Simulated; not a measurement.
# Fe: a trial structure relaxed, part 3 of 4

Where does Fe go from the start given, black phosphorus type (Cmce, No. 64)?

DFT PBEsol, scalar-relativistic, plane waves, PAW. Earlier steps stand in the parts before.

### 4 Coarse relaxation

Input file input.yaml:

```yaml
crystal:
  lattice:
    - [-1.2249253922, 1.2249253922, 3.6276107172]
    - [1.2249253922, -1.2249253922, 3.6276107172]
    - [1.2249253922, 1.2249253922, -3.6276107172]
  atoms:
    - { symbol: Fe, position: [0.8518051497, 0.8518051497, 0.0] }
    - { symbol: Fe, position: [0.1481948503, 0.1481948503, 0.0] }
basis:
  ecutwfc: 420
kpoints:
  mp_grid: { grid: [10, 10, 10] }
hamiltonian:
  xc: pbesol
scf:
  occupations: { method: gaussian, width: 0.1 }
  lower_state_search: "off"
output:
  forces: true
  stress: true
  eigenvalues: true
relax:
  adjacent_minimum: "off"
  f_tol: 0.04
  max_steps: 70
  cell: { stress_tol: 0.4 }
```

Output:

```text
Warning: RAYON_NUM_THREADS=1 ignored (pool sized by the plan → 1); use --threads N
basis.fft_grid_basis auto: the FFT boxes are laid along the combinations [[1, 0, 1], [0, 1, 1], [0, 0, 1]] of the cell's own vectors, 2.450, 2.450 and 4.020 Å long. The dense box has 18×18×27 points. Along the cell's own vectors, as sized, it would have 27×27×27, 2.25 times as many. Of the 16 symmetry operations that the crystal satisfies within crystal.symmetry.tolerance (time reversal apart; of a slab, those that keep its plane) the dense box along the cell's own vectors carries 16, and the one as laid loses 12 of those. basis.fft_grid_basis: typed keeps the cell's own vectors: state it where this run's energies or levels are differenced outside the engine with another run's, or held beside a run that keeps those vectors.
Engine: dft, x86_64-unknown-linux-gnu
Pseudopotentials: kind: paw
Pseudopotential: Fe, paw, valence charge 16, recommended cutoff 420 eV (normal), Fe.paw
Functional definition: PBEsol
  exchange = pbesol_x
  correlation = pbesol_c
Crystal: 2 atoms, lattice volume = 21.772 Å³
Basis set: ecut = 420 eV, 413 PW (Γ), FFT grids on a1+a3, a2+a3, a3, exchange–correlation on 36×36×54 points (8 copies of the dense FFT grid, shifted against one another)
Bands: 20, of which v1, the nominal top of the filled ones, is band 16 counted from 1 (15 counted from 0)
Symmetry: 16 space group operations
Space group: I4/mmm (ITA 139), of the structure as read, at distance tolerance 2.8e-5 Å
k-points: 102 of 1000
Non-local potential: Fe, projectors of the file, l = 0: 3, l = 1: 2, l = 2: 3, l = 3: 1
PAW form: soft (Blöchl's): semilocal exchange-correlation on the pseudo side does not see the compensation charge
PAW frozen core: Fe, regenerated for the run's functional, and the local potential with it (the file was generated under x = pbe(κ = 0.804, μ = 0.2195149727645171), c = pbe(β = 0.06672455060314922))
PAW one-centre angular grid: Fe, 590 points (default); XC on 64 Gauss nodes
Initial density: superposition of atomic densities (neutral atoms: chi_scale 0, normalization atom), corrected by the library's trained network
Initial wavefunctions: pseudopotential atomic-orbital guess
Functional: x = pbesol(κ = 0.804, μ = 0.12345679012345678), c = pbesol(β = 0.046)
SCF iter   1: F=—  HF=-8896.870906 eV  |F-HF|=—  |Δ(HF+E_count)|=         —  Δρ=2.42e-2  dr2=7.27e-2  ethr=1.77e-3  ⟨swp⟩=4.0  Hψ=7660  notcnv=0
preconditioner: auto → Kerker (q_TF=auto, 2.909 Å⁻¹)  [metal: Δε(μ)=0.009 eV  Ē_g=4.583 eV  σ=0.100 eV  W_gap=0.05  n_scr=10 (ndim 8)  ℏωp=31.8 eV  f_vac=0.000  D(μ)=2.14/eV (n_scr^D=32)]
SCF iter   2: F=—  HF=-8896.855907 eV  |F-HF|=—  |Δ(HF+E_count)|=   1.50e-2  Δρ=5.79e-3  dr2=4.33e-3  ethr=2.27e-4  ⟨swp⟩=2.5  Hψ=3873  notcnv=0  defer=12
SCF iter   3: F=—  HF=-8896.855000 eV  |F-HF|=—  |Δ(HF+E_count)|=   9.07e-4  Δρ=2.23e-3  dr2=7.70e-4  ethr=1.35e-5  ⟨swp⟩=1.7  Hψ=2257  notcnv=0  defer=12
SCF iter   4: F=—  HF=-8896.854890 eV  |F-HF|=—  |Δ(HF+E_count)|=   1.11e-4  Δρ=6.94e-4  dr2=7.44e-5  ethr=2.41e-6  ⟨swp⟩=2.0  Hψ=2782  notcnv=0  defer=12
SCF iter   5: F=—  HF=-8896.854908 eV  |F-HF|=—  |Δ(HF+E_count)|=   1.81e-5  Δρ=2.50e-4  dr2=8.19e-6  ethr=2.33e-7  ⟨swp⟩=2.0  Hψ=2743  notcnv=0  defer=12
SCF iter   6: F=—  HF=-8896.854905 eV  |F-HF|=—  |Δ(HF+E_count)|=   2.39e-6  Δρ=8.80e-5  dr2=1.35e-6  ethr=2.56e-8  ⟨swp⟩=2.1  Hψ=2872  notcnv=0  defer=12
SCF iter   7: F=-8896.854905 eV  HF=-8896.854905 eV  |F-HF|=1.81e-8  |Δ(HF+E_count)|=   1.63e-7  Δρ=1.67e-5  dr2=5.15e-8  ethr=3.13e-10  ⟨swp⟩=4.3  Hψ=9367  notcnv=0
SCF 1 converged in 7 iterations: F = -8896.854905 eV  dr2 = 5.15e-8
relax step   1: F+E_penalty+E_count = -8896.85490542 eV  Δ(F+E_penalty+E_count) = +0.000e0 eV  max|allowed force component| = 1.735e-2 eV/Å  Δτ_max = 0.0000 Å  P = +0.049 GPa  Ω = 21.772 Å³  (7 SCF iters, dr2 threshold 1.00e-7 eV, accepted)
Initial density: handed on by an earlier stage of this run
Initial wavefunctions: pseudopotential atomic-orbital guess (no wavefunctions were taken with the density)
iter 1 solved again at ethr=4.45e-9 eV; its pass at ethr=3.10e-3 eV (dr2=1.43e-6 eV) is discarded
SCF iter   1: F=—  HF=-8896.854898 eV  |F-HF|=—  |Δ(HF+E_count)|=         —  Δρ=1.68e-5  dr2=5.17e-8  ethr=4.45e-9  ⟨swp⟩=4.0  Hψ=15073  notcnv=0
preconditioner: auto → Kerker (q_TF=auto, 2.909 Å⁻¹)  [metal: Δε(μ)=0.012 eV  Ē_g=4.553 eV  σ=0.100 eV  W_gap=0.07  n_scr=10 (ndim 8)  ℏωp=31.8 eV  f_vac=0.000  D(μ)=2.20/eV (n_scr^D=32)]
SCF iter   2: F=—  HF=-8896.854905 eV  |F-HF|=—  |Δ(HF+E_count)|=   7.43e-6  Δρ=1.08e-5  dr2=2.60e-8  ethr=1.62e-10  ⟨swp⟩=1.7  Hψ=2409  notcnv=0
iter 3 did not close the SCF: its close was put off for the readings that it lacked (scf_convergence_deferred on its scf_iter line)
SCF iter   3: F=-8896.854905 eV  HF=-8896.854905 eV  |F-HF|=6.75e-10  |Δ(HF+E_count)|=   3.68e-9  Δρ=3.02e-6  dr2=1.27e-9  ethr=8.14e-11  ⟨swp⟩=2.0  Hψ=2656  notcnv=0
iter 4 did not close the SCF: its close was put off for the readings that it lacked (scf_convergence_deferred on its scf_iter line)
SCF iter   4: F=-8896.854905 eV  HF=-8896.854905 eV  |F-HF|=3.64e-12  |Δ(HF+E_count)|=  3.09e-10  Δρ=1.09e-6  dr2=1.21e-10  ethr=3.96e-12  ⟨swp⟩=2.1  Hψ=2873  notcnv=0
iter 5 did not close the SCF: its close was put off for the readings that it lacked (scf_convergence_deferred on its scf_iter line)
SCF iter   5: F=-8896.854905 eV  HF=-8896.854905 eV  |F-HF|=3.64e-12  |Δ(HF+E_count)|=  3.09e-11  Δρ=3.09e-7  dr2=8.51e-12  ethr=1.00e-12  ⟨swp⟩=1.1  Hψ=2120  notcnv=0
SCF iter   6: F=-8896.854905 eV  HF=-8896.854905 eV  |F-HF|=3.64e-12  |Δ(HF+E_count)|=    0.00e0  Δρ=1.28e-7  dr2=2.03e-12  ethr=1.00e-12  ⟨swp⟩=2.2  Hψ=6139  notcnv=0
SCF 2 converged in 6 iterations: F = -8896.854905 eV  dr2 = 2.03e-12
relax step   2: F+E_penalty+E_count = -8896.85490543 eV  Δ(F+E_penalty+E_count) = -1.152e-8 eV  max|allowed force component| = 1.758e-2 eV/Å  Δτ_max = 0.0000 Å  P = +0.048 GPa  Ω = 21.772 Å³  stress off target by 3.87e-1 GPa  SCF on the basis re-selected at this cell (its energy is not comparable with the rows above)  (6 SCF iters)
basis re-selected at this cell: Δ(F+E_penalty+E_count) = -1.152e-8 eV, ΔP = -0.000 GPa vs the last step (what re-selecting the basis moved, of the pressure what is left beyond the Pulay correction that the steps carried, after the strain that the cell walked since its last selection, with what the two solves' SCF thresholds leave and, on support functions, any second-order correction that the steps lacked; it is no measure of the basis error at this ecutwfc). This SCF's stress stands 3.87e-1 GPa from its target on what of the cell is left free (relax.cell.stress_tol is 4.00e-1 GPa) and its largest allowed force component is 1.76e-2 eV/Å (relax.f_tol is 4.00e-2 eV/Å): within both
SCF converged after 6 iterations
Free energy (F): -8896.854905 eV
Harris-Foulkes:  -8896.854905 eV  (|F-HF|=3.64e-12)
Internal energy: -8896.843909 eV  (E = F + TS)
E sigma→0 (E₀):  -8896.849407 eV
Entropy (-TS):   -0.010997 eV (-5.498 meV/atom)
Fermi energy:    19.264579 eV
--- Per-component energies (eV) ---
  E_band       = -406.078017
  E_kinetic    = 714.241123
  E_local      = -4279.164885  (includes V_loc(G=0)·N_el)
  E_nonlocal   = 431.056963
  E_hartree    = 1812.937691
  E_xc         = -237.418598
  E_vxc        = -307.126601  (∫ρ·V_xc dr)
  E_paw        = -2666.537599  (= ΣΔE_a)
  E_vpaw       = -590.961642  (= ΣTr[D̂ρ^β])
  E_aug_tail   = 0.001533  (compensation charges beyond the density's cutoff)
  E_ewald      = -4672.318542
  E_core_change = 0.358403  (= ΣΔE_core)
  E_smearing   = -0.010997  (= −TS)
  E_closure    = 0.000000  (closes the sum)
  Σ components = -8896.854905   (vs F -8896.854905, Δ=0.00e0)
--- Forces (eV/Å), atoms counted from 1 ---
  atom   1  Fe    -0.00000000    -0.00000000    -0.01757867
  atom   2  Fe    -0.00000000     0.00000000     0.01757867
  max |Σ_I F_I| component: 1.04e-17 eV/Å
--- Stress (GPa, compression-positive) ---
        0.266194      -0.000000       0.000000
       -0.000000       0.266194      -0.000000
        0.000000      -0.000000      -0.386953
  P = ⅓ Tr σ = 0.0485 GPa (0.485 kbar)
--- Band table (eV; the first three rows and the last of 102) ---
  k-point 0: bands = ["-67.6403", "-67.3809", "-34.3195", "-33.5945", "-33.5945", "-33.3885", "-33.3885", "-33.3777", "10.7574", "15.1522", "15.4335", "17.2138", "17.3195", "18.4015", "18.4015", "19.1071", "19.1935", "19.1935", "20.3971", "22.5436"]
  k-point 1: bands = ["-67.6245", "-67.3822", "-34.3030", "-33.6295", "-33.6272", "-33.4383", "-33.4088", "-33.3546", "11.3124", "15.5417", "15.6021", "17.2532", "17.2675", "18.1443", "18.3470", "18.3567", "19.1598", "19.2493", "20.2997", "23.8468"]
  k-point 2: bands = ["-67.5833", "-67.3859", "-34.2578", "-33.7122", "-33.6777", "-33.5679", "-33.4619", "-33.3361", "12.8090", "15.9813", "16.4323", "16.4565", "17.3396", "17.7538", "18.2020", "18.3894", "18.7366", "19.4470", "20.1734", "26.3492"]
  k-point 101: bands = ["-67.5574", "-67.4640", "-33.8899", "-33.8206", "-33.6458", "-33.6458", "-33.3361", "-33.3361", "13.1607", "13.5572", "15.0104", "15.8910", "17.3945", "17.3945", "17.7722", "19.2409", "20.2468", "20.4526", "20.5802", "20.5802"]
--- Relaxed structure (1 steps of the walk, 1 accepted, 1 SCFs on fresh bases) ---
  F+E_penalty+E_count = -8896.85490543 eV   max|allowed force component| = 1.758e-2 eV/Å   (the final SCF, on the basis selected at the relaxed cell)
  cell:  # Å, volume = 21.7721 Å³
    - [-1.2249253922, 1.2249253922, 3.6276107172]
    - [1.2249253922, -1.2249253922, 3.6276107172]
    - [1.2249253922, 1.2249253922, -3.6276107172]
  atoms:
    - { symbol: Fe, position: [0.8518051497, 0.8518051497, 0.0] }
    - { symbol: Fe, position: [0.1481948503, 0.1481948503, 0.0] }
```

It took 4.3 s on 1 thread of an x86-64 CPU, shared host; peak memory 0.47 GiB.

Step by step:

```csv
step,E - E(step 1) (eV/cell),largest force component (eV/Å),pressure (GPa),volume (Å³)
1,0.0000,0.0174,0.05,21.77
2,0.0000,0.0176,0.05,21.77
```

Step 1 is the start. Step 2 repeats the geometry before it on a plane-wave basis chosen anew for that cell, so its energy need not be comparable with the rows above.

Lengths and angles in the start's conventional setting:

|  | before | after | change |
| --- | --- | --- | --- |
| a (Å) | 2.450 | 2.450 | 0.0 % |
| b (Å) | 2.450 | 2.450 | 0.0 % |
| c (Å) | 7.255 | 7.255 | 0.0 % |
| volume (Å³/atom) | 10.89 | 10.89 | 0.0 % |
| shortest distance (Å) | 2.150 | 2.150 | 0.0 % |
| space group (0.01 Å) | I4/mmm | I4/mmm | same |

The run keeps the 16 symmetry operations of the start, so it could not have lowered the symmetry.

(Part 3 of 4 ends here.)
